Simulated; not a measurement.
# Zn2SiN3: one candidate of a structure search, part 2 of 3

Where does this trial cell of Zn2SiN3 go when cell and atoms are let free?

DFT PBE, scalar-relativistic, plane waves, PAW.

### 4 A loose first relaxation

The input, input.yaml:

```yaml
crystal:
  lattice:
    - [3.40597159, 0.0, 0.0]
    - [-1.70298579, 2.94965792, 0.0]
    - [0.0, 0.0, 8.07543191]
  atoms:
    - { symbol: Zn, position: [0.0, 0.0, 0.65194] }
    - { symbol: Zn, position: [0.0, 0.0, 0.34806] }
    - { symbol: Si, position: [0.0, 0.0, 0.0] }
    - { symbol: "N", position: [0.5, 0.0, 0.0] }
    - { symbol: "N", position: [0.0, 0.5, 0.0] }
    - { symbol: "N", position: [0.5, 0.5, 0.0] }
basis:
  ecutwfc: 420
kpoints:
  mp_grid: { grid: [6, 6, 2] }
hamiltonian:
  xc: pbe
scf:
  occupations: { method: gaussian, width: 0.1 }
  lower_state_search: "off"
output:
  forces: true
  stress: true
  eigenvalues: true
relax:
  adjacent_minimum: "off"
  f_tol: 0.04
  max_steps: 70
  cell: { stress_tol: 0.4 }
```

The run is started by

```bash
$ dft run input.yaml --threads 1 --pin off --max-ram 2560MiB --backend cpu --events-out ev --progress --plain --runs-dir out
```

Output:

```text
Warning: RAYON_NUM_THREADS=1 ignored (pool sized by the plan → 1); use --threads N
Engine: dft, aarch64-unknown-linux-gnu
Pseudopotentials: kind: paw
Pseudopotential: Zn, paw, valence charge 12, recommended cutoff 420 eV (normal), Zn.paw
Pseudopotential: Si, paw, valence charge 4, recommended cutoff 420 eV (normal), Si.paw
Pseudopotential: N, paw, valence charge 5, recommended cutoff 420 eV (normal), N.paw
Functional definition: PBE
  parameter kappa = 0.804
  parameter beta = 0.06672455060314922
  exchange = pbe_x(kappa = kappa, mu = beta*pi^2/3)
  correlation = pbe_c(beta = beta)
Crystal: 6 atoms, lattice volume = 81.129 Å³
Basis set: ecut = 420 eV, 1587 PW (Γ), exchange–correlation on 48×48×108 points (8 copies of the dense FFT grid, shifted against one another)
Bands: 28, of which v1, the nominal top of the filled ones, is band 22 counted from 1 (21 counted from 0)
Symmetry: 24 space group operations
Space group: P6/mmm (ITA 191), of the structure as read, at distance tolerance 4.3e-5 Å
k-points: 14 of 72
Non-local potential: Zn, projectors of the file, l = 0: 2, l = 1: 2, l = 2: 3, l = 3: 1
Non-local potential: Si, projectors of the file, l = 0: 2, l = 1: 2, l = 2: 2
Non-local potential: N, projectors of the file, l = 0: 2, l = 1: 2, l = 2: 1
PAW form: soft (Blöchl's): semilocal exchange-correlation on the pseudo side does not see the compensation charge
PAW one-centre angular grid: Zn, 590 points (default); XC on 64 Gauss nodes
PAW one-centre angular grid: Si, 110 points (default); XC on 64 Gauss nodes
PAW one-centre angular grid: N, 110 points (default); XC on 64 Gauss nodes
Initial density: superposition of atomic densities (neutral atoms: chi_scale 0, normalization atom), corrected by the library's trained network
Initial wavefunctions: pseudopotential atomic-orbital guess
Functional: x = pbe(κ = 0.804, μ = 0.2195149727645171), c = pbe(β = 0.06672455060314922)
SCF iter   1: F=—  HF=-8411.213304 eV  |F-HF|=—  |Δ(HF+E_count)|=         —  Δρ=1.87e-2  dr2=1.03e0  ethr=1.77e-3  ⟨swp⟩=5.6  Hψ=1983  notcnv=0  defer=1
preconditioner: auto → Kerker (q_TF=auto, 2.454 Å⁻¹)  [metal: Δε(μ)=0.046 eV  Ē_g=11.167 eV  σ=0.100 eV  W_gap=0.25  n_scr=24 (ndim 8)  ℏωp=27.0 eV  f_vac=0.000  D(μ)=2.57/eV (n_scr^D=24)]
SCF iter   2: F=—  HF=-8411.146479 eV  |F-HF|=—  |Δ(HF+E_count)|=   6.68e-2  Δρ=9.21e-3  dr2=2.85e-1  ethr=1.77e-3  ⟨swp⟩=1.1  Hψ=506  notcnv=0  defer=6
SCF iter   3: F=—  HF=-8411.125167 eV  |F-HF|=—  |Δ(HF+E_count)|=   2.13e-2  Δρ=4.07e-3  dr2=9.42e-3  ethr=6.62e-4  ⟨swp⟩=2.4  Hψ=518  notcnv=0  defer=10
SCF iter   4: F=—  HF=-8411.121726 eV  |F-HF|=—  |Δ(HF+E_count)|=   3.44e-3  Δρ=1.85e-3  dr2=3.55e-3  ethr=2.19e-5  ⟨swp⟩=2.1  Hψ=705  notcnv=0  defer=23
SCF iter   5: F=—  HF=-8411.121056 eV  |F-HF|=—  |Δ(HF+E_count)|=   6.71e-4  Δρ=7.38e-4  dr2=1.18e-3  ethr=8.25e-6  ⟨swp⟩=2.2  Hψ=506  notcnv=0  defer=23
SCF iter   6: F=—  HF=-8411.120931 eV  |F-HF|=—  |Δ(HF+E_count)|=   1.25e-4  Δρ=2.97e-4  dr2=1.04e-4  ethr=2.75e-6  ⟨swp⟩=2.1  Hψ=574  notcnv=0  defer=23
SCF iter   7: F=—  HF=-8411.120938 eV  |F-HF|=—  |Δ(HF+E_count)|=   7.38e-6  Δρ=6.43e-5  dr2=5.54e-6  ethr=2.42e-7  ⟨swp⟩=2.4  Hψ=520  notcnv=0  defer=23
SCF iter   8: F=—  HF=-8411.120868 eV  |F-HF|=—  |Δ(HF+E_count)|=   7.01e-5  Δρ=1.79e-5  dr2=3.23e-7  ethr=1.29e-8  ⟨swp⟩=2.1  Hψ=570  notcnv=0  defer=23
SCF iter   9: F=-8411.120868 eV  HF=-8411.120868 eV  |F-HF|=1.49e-8  |Δ(HF+E_count)|=   2.20e-7  Δρ=7.19e-6  dr2=3.31e-8  ethr=2.33e-10  ⟨swp⟩=9.3  Hψ=1767  notcnv=0
SCF 1 converged in 9 iterations: F = -8411.120868 eV  dr2 = 3.31e-8
relax step   1: F+E_penalty+E_count = -8411.12086841 eV  Δ(F+E_penalty+E_count) = +0.000e0 eV  max|allowed force component| = 6.107e-1 eV/Å  Δτ_max = 0.0000 Å  P = +41.799 GPa  Ω = 81.129 Å³  (9 SCF iters, dr2 threshold 1.00e-7 eV, accepted)
Crystal: 6 atoms, lattice volume = 86.552 Å³
Basis set: ecut = 420 eV, 1677 PW (Γ), exchange–correlation on 48×48×108 points (8 copies of the dense FFT grid, shifted against one another)
Initial density: handed on by an earlier stage of this run
Initial wavefunctions: those handed on with the density
iter 1 solved again at ethr=1.17e-3 eV; its pass at ethr=3.10e-3 eV (dr2=5.04e-1 eV) is discarded
SCF iter   1: F=—  HF=-8413.350393 eV  |F-HF|=—  |Δ(HF+E_count)|=         —  Δρ=1.50e-2  dr2=5.05e-1  ethr=1.17e-3  ⟨swp⟩=1.2  Hψ=2553  notcnv=0
preconditioner: auto → Kerker (q_TF=auto, 2.428 Å⁻¹)  [metal: Δε(μ)=0.045 eV  Ē_g=10.546 eV  σ=0.100 eV  W_gap=0.25  n_scr=24 (ndim 8)  ℏωp=26.2 eV  f_vac=0.000  D(μ)=3.10/eV (n_scr^D=24)]
SCF iter   2: F=—  HF=-8413.282890 eV  |F-HF|=—  |Δ(HF+E_count)|=   6.75e-2  Δρ=8.07e-3  dr2=2.81e-1  ethr=1.17e-3  ⟨swp⟩=2.0  Hψ=472  notcnv=0
SCF iter   3: F=—  HF=-8413.232358 eV  |F-HF|=—  |Δ(HF+E_count)|=   5.05e-2  Δρ=3.06e-3  dr2=7.11e-2  ethr=6.54e-4  ⟨swp⟩=2.4  Hψ=579  notcnv=0
SCF iter   4: F=—  HF=-8413.232671 eV  |F-HF|=—  |Δ(HF+E_count)|=   3.13e-4  Δρ=5.30e-3  dr2=1.53e-2  ethr=1.65e-4  ⟨swp⟩=2.1  Hψ=770  notcnv=0  defer=9
SCF iter   5: F=—  HF=-8413.221842 eV  |F-HF|=—  |Δ(HF+E_count)|=   1.08e-2  Δρ=1.24e-3  dr2=1.04e-3  ethr=3.56e-5  ⟨swp⟩=2.0  Hψ=588  notcnv=0  defer=9
SCF iter   6: F=—  HF=-8413.221991 eV  |F-HF|=—  |Δ(HF+E_count)|=   1.49e-4  Δρ=4.99e-4  dr2=4.58e-4  ethr=2.43e-6  ⟨swp⟩=2.1  Hψ=658  notcnv=0  defer=9
SCF iter   7: F=—  HF=-8413.221990 eV  |F-HF|=—  |Δ(HF+E_count)|=   7.95e-7  Δρ=1.47e-4  dr2=4.28e-5  ethr=1.06e-6  ⟨swp⟩=2.0  Hψ=441  notcnv=0  defer=9
SCF iter   8: F=—  HF=-8413.221995 eV  |F-HF|=—  |Δ(HF+E_count)|=   4.60e-6  Δρ=3.72e-5  dr2=2.34e-6  ethr=9.96e-8  ⟨swp⟩=2.1  Hψ=429  notcnv=0  defer=9
SCF iter   9: F=-8413.221996 eV  HF=-8413.221996 eV  |F-HF|=2.84e-8  |Δ(HF+E_count)|=   1.00e-6  Δρ=1.02e-5  dr2=1.71e-7  ethr=1.40e-9  ⟨swp⟩=9.9  Hψ=2053  notcnv=0
SCF 2 converged in 9 iterations: F = -8413.221996 eV  dr2 = 1.71e-7
relax step   2: F+E_penalty+E_count = -8413.22199599 eV  Δ(F+E_penalty+E_count) = -2.101e0 eV  max|allowed force component| = 3.972e-1 eV/Å  Δτ_max = 0.0530 Å  P = +24.302 GPa  Ω = 86.552 Å³  energy of the carried Pulay correction = -1.181e-2 eV  (9 SCF iters, dr2 threshold 6.00e-7 eV, accepted)
Crystal: 6 atoms, lattice volume = 93.792 Å³
Basis set: ecut = 420 eV, 1827 PW (Γ), exchange–correlation on 48×48×108 points (8 copies of the dense FFT grid, shifted against one another)
iter 1 solved again at ethr=1.92e-3 eV; its pass at ethr=3.10e-3 eV (dr2=8.24e-1 eV) is discarded
SCF iter   1: F=—  HF=-8414.726325 eV  |F-HF|=—  |Δ(HF+E_count)|=         —  Δρ=1.51e-2  dr2=8.24e-1  ethr=1.92e-3  ⟨swp⟩=1.2  Hψ=2676  notcnv=0
preconditioner: auto → Kerker (q_TF=auto, 2.396 Å⁻¹)  [metal: Δε(μ)=0.089 eV  Ē_g=9.961 eV  σ=0.100 eV  W_gap=0.46  n_scr=22 (ndim 8)  ℏωp=25.1 eV  f_vac=0.005  D(μ)=4.21/eV (n_scr^D=36)]
SCF iter   2: F=—  HF=-8414.639718 eV  |F-HF|=—  |Δ(HF+E_count)|=   8.66e-2  Δρ=8.40e-3  dr2=4.45e-1  ethr=1.92e-3  ⟨swp⟩=1.9  Hψ=434  notcnv=0
SCF iter   3: F=—  HF=-8414.574819 eV  |F-HF|=—  |Δ(HF+E_count)|=   6.49e-2  Δρ=4.81e-3  dr2=6.06e-2  ethr=1.03e-3  ⟨swp⟩=3.4  Hψ=787  notcnv=0  defer=11
SCF iter   4: F=—  HF=-8414.566582 eV  |F-HF|=—  |Δ(HF+E_count)|=   8.24e-3  Δρ=3.31e-3  dr2=1.71e-2  ethr=1.41e-4  ⟨swp⟩=2.0  Hψ=686  notcnv=0  defer=14
SCF iter   5: F=—  HF=-8414.562163 eV  |F-HF|=—  |Δ(HF+E_count)|=   4.42e-3  Δρ=1.07e-3  dr2=1.70e-3  ethr=3.98e-5  ⟨swp⟩=2.0  Hψ=618  notcnv=0  defer=13
SCF iter   6: F=—  HF=-8414.562338 eV  |F-HF|=—  |Δ(HF+E_count)|=   1.75e-4  Δρ=4.58e-4  dr2=2.41e-4  ethr=3.96e-6  ⟨swp⟩=2.1  Hψ=605  notcnv=0  defer=13
SCF iter   7: F=—  HF=-8414.562449 eV  |F-HF|=—  |Δ(HF+E_count)|=   1.11e-4  Δρ=1.25e-4  dr2=2.74e-5  ethr=5.60e-7  ⟨swp⟩=2.0  Hψ=590  notcnv=0  defer=13
SCF iter   8: F=—  HF=-8414.562463 eV  |F-HF|=—  |Δ(HF+E_count)|=   1.46e-5  Δρ=4.68e-5  dr2=3.76e-6  ethr=6.37e-8  ⟨swp⟩=2.4  Hψ=588  notcnv=0  defer=13
SCF iter   9: F=-8414.562465 eV  HF=-8414.562465 eV  |F-HF|=4.62e-8  |Δ(HF+E_count)|=   1.24e-6  Δρ=2.01e-5  dr2=5.40e-7  ethr=1.40e-9  ⟨swp⟩=9.1  Hψ=2107  notcnv=0
the search or the solves at the SCF's close seem to have found levels that the self-consistency loop had missed (the run counts 1). By its estimate they hold under 1e-12 electrons; where the run keeps them, the occupations were computed again with them
SCF 3 converged in 9 iterations: F = -8414.562465 eV  dr2 = 5.40e-7
relax step   3: F+E_penalty+E_count = -8414.56246473 eV  Δ(F+E_penalty+E_count) = -1.340e0 eV  max|allowed force component| = 2.470e-1 eV/Å  Δτ_max = 0.0507 Å  P = +9.950 GPa  Ω = 93.792 Å³  energy of the carried Pulay correction = -2.644e-2 eV  (9 SCF iters, dr2 threshold 6.00e-7 eV, accepted)
[... from here on, the SCF cycles and remarks between the steps are left out ...]
relax step   4: F+E_penalty+E_count = -8415.07512439 eV  Δ(F+E_penalty+E_count) = -5.127e-1 eV  max|allowed force component| = 2.815e-1 eV/Å  Δτ_max = 0.0820 Å  P = +1.099 GPa  Ω = 99.206 Å³  energy of the carried Pulay correction = -3.662e-2 eV  (8 SCF iters, dr2 threshold 6.00e-7 eV, accepted)
relax step   5: F+E_penalty+E_count = -8415.11361142 eV  Δ(F+E_penalty+E_count) = -3.849e-2 eV  max|allowed force component| = 1.140e-1 eV/Å  Δτ_max = 0.0276 Å  P = -0.355 GPa  Ω = 99.251 Å³  energy of the carried Pulay correction = -3.671e-2 eV  (6 SCF iters, dr2 threshold 6.00e-7 eV, accepted)
relax step   6: F+E_penalty+E_count = -8415.11902308 eV  Δ(F+E_penalty+E_count) = -5.412e-3 eV  max|allowed force component| = 6.369e-2 eV/Å  Δτ_max = 0.0095 Å  P = +0.165 GPa  Ω = 98.280 Å³  energy of the carried Pulay correction = -3.493e-2 eV  (5 SCF iters, dr2 threshold 6.00e-7 eV, accepted)
relax step   7: F+E_penalty+E_count = -8415.11924414 eV  Δ(F+E_penalty+E_count) = -2.211e-4 eV  max|allowed force component| = 1.423e-3 eV/Å  Δτ_max = 0.0057 Å  P = +0.008 GPa  Ω = 98.378 Å³  energy of the carried Pulay correction = -3.511e-2 eV  (5 SCF iters, dr2 threshold 2.53e-7 eV, accepted)
relax step   8: F+E_penalty+E_count = -8415.31607913 eV  Δ(F+E_penalty+E_count) = -1.968e-1 eV  max|allowed force component| = 1.514e-3 eV/Å  Δτ_max = 0.0000 Å  P = +2.160 GPa  Ω = 98.378 Å³  stress off target by 3.05e0 GPa  SCF on the basis re-selected at this cell (its energy is not comparable with the rows above)  (8 SCF iters)
relax step   9: F+E_penalty+E_count = -8415.33655306 eV  Δ(F+E_penalty+E_count) = -2.047e-2 eV  max|allowed force component| = 1.569e-3 eV/Å  Δτ_max = 0.0042 Å  P = +0.417 GPa  Ω = 100.401 Å³  energy of the carried Pulay correction = -3.279e-3 eV  (6 SCF iters, dr2 threshold 6.00e-7 eV, accepted)
relax step  10: F+E_penalty+E_count = -8415.33652252 eV  Δ(F+E_penalty+E_count) = +3.054e-5 eV  max|allowed force component| = 8.625e-5 eV/Å  Δτ_max = 0.0011 Å  P = +0.009 GPa  Ω = 100.949 Å³  energy of the carried Pulay correction = -4.296e-3 eV  (6 SCF iters, dr2 threshold 6.00e-7 eV, accepted)
iter 1 solved again at ethr=3.70e-7 eV; its pass at ethr=3.10e-3 eV (dr2=1.59e-4 eV) is discarded
SCF iter   1: F=—  HF=-8415.338139 eV  |F-HF|=—  |Δ(HF+E_count)|=         —  Δρ=3.02e-4  dr2=1.23e-5  ethr=3.70e-7  ⟨swp⟩=3.0  Hψ=2908  notcnv=0
preconditioner: auto → LDOS  [metal: Δε(μ)=0.078 eV  Ē_g=9.380 eV  σ=0.100 eV  W_gap=0.36  n_scr=22 (ndim 8)  ℏωp=24.2 eV  f_vac=0.095  D(μ)=3.11/eV (n_scr^D=22)  β→1.0]
SCF iter   2: F=—  HF=-8415.340751 eV  |F-HF|=—  |Δ(HF+E_count)|=   2.61e-3  Δρ=5.86e-5  dr2=7.31e-6  ethr=2.85e-8  ⟨swp⟩=2.0  Hψ=646  notcnv=0
SCF iter   3: F=—  HF=-8415.340750 eV  |F-HF|=—  |Δ(HF+E_count)|=   1.04e-6  Δρ=3.15e-5  dr2=1.03e-6  ethr=1.70e-8  ⟨swp⟩=2.0  Hψ=585  notcnv=0
SCF iter   4: F=—  HF=-8415.340747 eV  |F-HF|=—  |Δ(HF+E_count)|=   3.12e-6  Δρ=2.53e-5  dr2=6.62e-7  ethr=2.39e-9  ⟨swp⟩=2.0  Hψ=593  notcnv=0
SCF iter   5: F=—  HF=-8415.340752 eV  |F-HF|=—  |Δ(HF+E_count)|=   4.50e-6  Δρ=7.06e-6  dr2=7.14e-8  ethr=1.54e-9  ⟨swp⟩=2.2  Hψ=613  notcnv=0
SCF iter   6: F=-8415.340752 eV  HF=-8415.340752 eV  |F-HF|=1.22e-9  |Δ(HF+E_count)|=   3.15e-7  Δρ=1.32e-6  dr2=9.85e-10  ethr=8.93e-12  ⟨swp⟩=3.0  Hψ=1643  notcnv=0
SCF 11 converged in 6 iterations: F = -8415.340752 eV  dr2 = 9.85e-10
relax step  11: F+E_penalty+E_count = -8415.34075214 eV  Δ(F+E_penalty+E_count) = -4.230e-3 eV  max|allowed force component| = 3.639e-4 eV/Å  Δτ_max = 0.0000 Å  P = +0.003 GPa  Ω = 100.949 Å³  stress off target by 3.09e-2 GPa  SCF on the basis re-selected at this cell (its energy is not comparable with the rows above)  (6 SCF iters)
basis re-selected at this cell: Δ(F+E_penalty+E_count) = -4.230e-3 eV, ΔP = -0.006 GPa vs the last step (what re-selecting the basis moved, of the pressure what is left beyond the Pulay correction that the steps carried, after the strain that the cell walked since its last selection, with what the two solves' SCF thresholds leave and, on support functions, any second-order correction that the steps lacked; it is no measure of the basis error at this ecutwfc). This SCF's stress stands 3.09e-2 GPa from its target on what of the cell is left free (relax.cell.stress_tol is 4.00e-1 GPa) and its largest allowed force component is 3.64e-4 eV/Å (relax.f_tol is 4.00e-2 eV/Å): within both
SCF converged after 6 iterations
Free energy (F): -8415.340752 eV
Harris-Foulkes:  -8415.340752 eV  (|F-HF|=1.22e-9)
Internal energy: -8415.325149 eV  (E = F + TS)
E sigma→0 (E₀):  -8415.332951 eV
Entropy (-TS):   -0.015603 eV (-2.600 meV/atom)
Fermi energy:    5.263443 eV
--- Per-component energies (eV) ---
  E_band       = -66.914365
  E_kinetic    = 678.087900
  E_local      = -4892.631622  (includes V_loc(G=0)·N_el)
  E_nonlocal   = 1386.980115
  E_hartree    = 1986.643383
  E_xc         = -504.705008
  E_vxc        = -372.503539  (∫ρ·V_xc dr)
  E_paw        = -4540.591774  (= ΣΔE_a)
  E_vpaw       = -840.131980  (= ΣTr[D̂ρ^β])
  E_aug_tail   = -0.000409  (compensation charges beyond the density's cutoff)
  E_ewald      = -2529.107734
  E_smearing   = -0.015603  (= −TS)
  E_closure    = -0.000000  (closes the sum)
  Σ components = -8415.340752   (vs F -8415.340752, Δ=0.00e0)
--- Forces (eV/Å), atoms counted from 1 ---
  atom   1  Zn    -0.00000000     0.00000000    -0.00036390
  atom   2  Zn    -0.00000000     0.00000000     0.00036390
  atom   3  Si     0.00000000     0.00000000     0.00000000
  atom   4  N      0.00000000    -0.00000000     0.00000000
  atom   5  N      0.00000000    -0.00000000     0.00000000
  atom   6  N      0.00000000     0.00000000     0.00000000
  max |Σ_I F_I| component: 5.15e-28 eV/Å
--- Stress (GPa, compression-positive) ---
        0.019221       0.000000       0.000000
        0.000000       0.019221       0.000000
        0.000000       0.000000      -0.030875
  P = ⅓ Tr σ = 0.0025 GPa (0.025 kbar)
--- Band table (eV; the first three rows and the last of 14) ---
  k-point 0: bands = ["-13.6796", "-6.1508", "-6.1508", "-2.7482", "-2.7482", "-2.4826", "-2.3224", "-1.8839", "-1.7327", "-1.7327", "-1.7250", "-1.7250", "-1.6732", "-1.6732", "-1.5431", "-1.5431", "-1.2658", "-0.0727", "2.6714", "4.6848", "5.3233", "5.3233", "7.8519", "9.0353", "9.5657", "10.1492", "10.1492", "11.1380"]
  k-point 1: bands = ["-13.6792", "-6.1507", "-6.1507", "-2.7291", "-2.7291", "-2.5296", "-2.4824", "-1.8563", "-1.8563", "-1.7328", "-1.7328", "-1.6943", "-1.6653", "-1.6653", "-1.4431", "-1.4341", "-1.4341", "1.2032", "1.2125", "5.3224", "5.3224", "5.4353", "7.0578", "7.8526", "10.1648", "10.1648", "10.4715", "10.4715"]
  k-point 2: bands = ["-13.4120", "-7.4182", "-6.5101", "-3.2561", "-2.1708", "-2.1059", "-1.8096", "-1.8068", "-1.7310", "-1.7133", "-1.6770", "-1.6600", "-1.5669", "-1.5460", "-1.5432", "-1.0699", "-1.0113", "0.3267", "3.5627", "4.4542", "5.0060", "5.1865", "7.1076", "8.8541", "8.8998", "9.3188", "9.7278", "9.9767"]
  k-point 13: bands = ["-10.9645", "-10.9645", "-8.8287", "-2.3131", "-1.9162", "-1.9162", "-1.8172", "-1.7105", "-1.7105", "-1.6498", "-1.6498", "-1.5538", "-1.5538", "-0.8049", "0.5171", "0.5171", "1.2014", "2.0512", "2.0512", "3.8166", "4.7031", "5.9854", "5.9854", "6.8773", "6.8773", "7.1570", "8.2013", "8.8530"]
--- Relaxed structure (9 steps of the walk, 9 accepted, 2 SCFs on fresh bases) ---
  F+E_penalty+E_count = -8415.34075214 eV   max|allowed force component| = 3.639e-4 eV/Å   (the final SCF, on the basis selected at the relaxed cell)
  cell:  # Å, volume = 100.9490 Å³
    - [3.975446539311159, -3.3694132746611914e-9, 0.0]
    - [-1.987723266737582, 3.442837696115102, 0.0]
    - [0.0, 0.0, 7.375636048751764]
  atoms:
    - { symbol: Zn, position: [4.158498900760997e-34, -3.602753391260268e-34, 0.6702709241452133] }
    - { symbol: Zn, position: [-1.3827297885096108e-33, -3.3851089683672225e-34, 0.3297290758547869] }
    - { symbol: Si, position: [3.885270789553496e-35, 2.5814109720859244e-34, -1.4320996452038333e-19] }
    - { symbol: N, position: [0.5000000000000001, 0.0, -1.4320996452038333e-19] }
    - { symbol: N, position: [2.7755575615628914e-17, 0.5000000000000001, -1.4320996452038333e-19] }
    - { symbol: N, position: [0.5000000000000001, 0.5000000000000001, -1.4320996452038333e-19] }
```

Wall time 36 s (1 thread of Arm Neoverse V1, shared host); peak memory 0.36 GiB.

The steps of the relaxation:

| step | E - E(step 1) (eV/cell) | largest force component (eV/Å) | pressure (GPa) | volume (Å³) |
| --- | --- | --- | --- | --- |
| 1 | 0.0000 | 0.6107 | 41.80 | 81.13 |
| 2 | -2.1011 | 0.3972 | 24.30 | 86.55 |
| 3 | -3.4416 | 0.2470 | 9.95 | 93.79 |
| 4 | -3.9543 | 0.2815 | 1.10 | 99.21 |
| 5 | -3.9927 | 0.1140 | -0.36 | 99.25 |
| 6 | -3.9982 | 0.0637 | 0.17 | 98.28 |
| 7 | -3.9984 | 0.0014 | 0.01 | 98.38 |
| 8 | -4.1952 | 0.0015 | 2.16 | 98.38 |
| 9 | -4.2157 | 0.0016 | 0.42 | 100.40 |
| 10 | -4.2157 | 0.0001 | 0.01 | 100.95 |
| 11 | -4.2199 | 0.0004 | 0.00 | 100.95 |

Step 1 is the start. Steps 8, 11 each repeat the geometry before them on a plane-wave basis chosen anew, so the energy can jump there without any move.

|  | before | after | change |
| --- | --- | --- | --- |
| a (Å) | 3.406 | 3.975 | +16.7 % |
| b (Å) | 3.406 | 3.975 | +16.7 % |
| c (Å) | 8.075 | 7.376 | -8.7 % |
| volume (Å³/atom) | 13.52 | 16.82 | +24.4 % |
| shortest distance (Å) | 1.703 | 1.988 | +16.7 % |
| space group (0.01 Å) | P6/mmm | P6/mmm | same |

Forces and stress were held to the start's 24 operations: a distortion of lower symmetry was not tested.

### 5 Another rough relaxation

The end of the coarse run is made exact in the group found at a tolerance of 0.06 Å and reduced to its primitive cell.

The input, input.yaml:

```yaml
crystal:
  lattice:
    - [3.9754465393, 0.0, 0.0]
    - [-1.9877232697, 3.4428376944, 0.0]
    - [0.0, 0.0, 7.3756360488]
  atoms:
    - { symbol: Zn, position: [0.0, 0.0, 0.6702709241] }
    - { symbol: Zn, position: [0.0, 0.0, 0.3297290759] }
    - { symbol: Si, position: [0.0, 0.0, 0.0] }
    - { symbol: "N", position: [0.5, 0.0, 0.0] }
    - { symbol: "N", position: [0.0, 0.5, 0.0] }
    - { symbol: "N", position: [0.5, 0.5, 0.0] }
basis:
  ecutwfc: 420
kpoints:
  mp_grid: { grid: [6, 6, 4] }
hamiltonian:
  xc: pbe
scf:
  occupations: { method: gaussian, width: 0.1 }
  lower_state_search: "off"
output:
  forces: true
  stress: true
  eigenvalues: true
relax:
  adjacent_minimum: "off"
  f_tol: 0.04
  max_steps: 70
  cell: { stress_tol: 0.4 }
```

The run is started by

```bash
$ dft run input.yaml --threads 1 --pin off --max-ram 2560MiB --backend cpu --events-out ev --progress --plain --runs-dir out
```

Output (excerpt; [...] marks lines left out):

```text
[...]
relax step   2: F+E_penalty+E_count = -8415.26567003 eV  Δ(F+E_penalty+E_count) = -9.151e-9 eV  max|allowed force component| = 4.832e-3 eV/Å  Δτ_max = 0.0000 Å  P = +0.104 GPa  Ω = 100.949 Å³  stress off target by 2.04e-1 GPa  SCF on the basis re-selected at this cell (its energy is not [...]
SCF converged after 3 iterations
Free energy (F): -8415.265670 eV
[...]
E sigma→0 (E₀):  -8415.255239 eV
[...]
  cell:  # Å, volume = 100.9490 Å³
    - [3.9754465392880305, 2.886754642749616e-11, 0.0]
    - [-1.9877232696690152, 3.4428376943959322, 0.0]
    - [0.0, 0.0, 7.3756360488]
  atoms:
    - { symbol: Zn, position: [0.0, 0.0, 0.6702709241000001] }
    - { symbol: Zn, position: [0.0, 0.0, 0.32972907590000006] }
    - { symbol: Si, position: [0.0, 0.0, 0.0] }
    - { symbol: N, position: [0.5, 0.0, 0.0] }
    - { symbol: N, position: [5.551115123125783e-17, 0.5, 0.0] }
    - { symbol: N, position: [0.5000000000000001, 0.5000000000000001, 0.0] }
```

Run time: 9.6 s. Hardware: 1 thread of Arm Neoverse V1, shared host; peak memory 0.37 GiB.

[end of part 2 of 3]
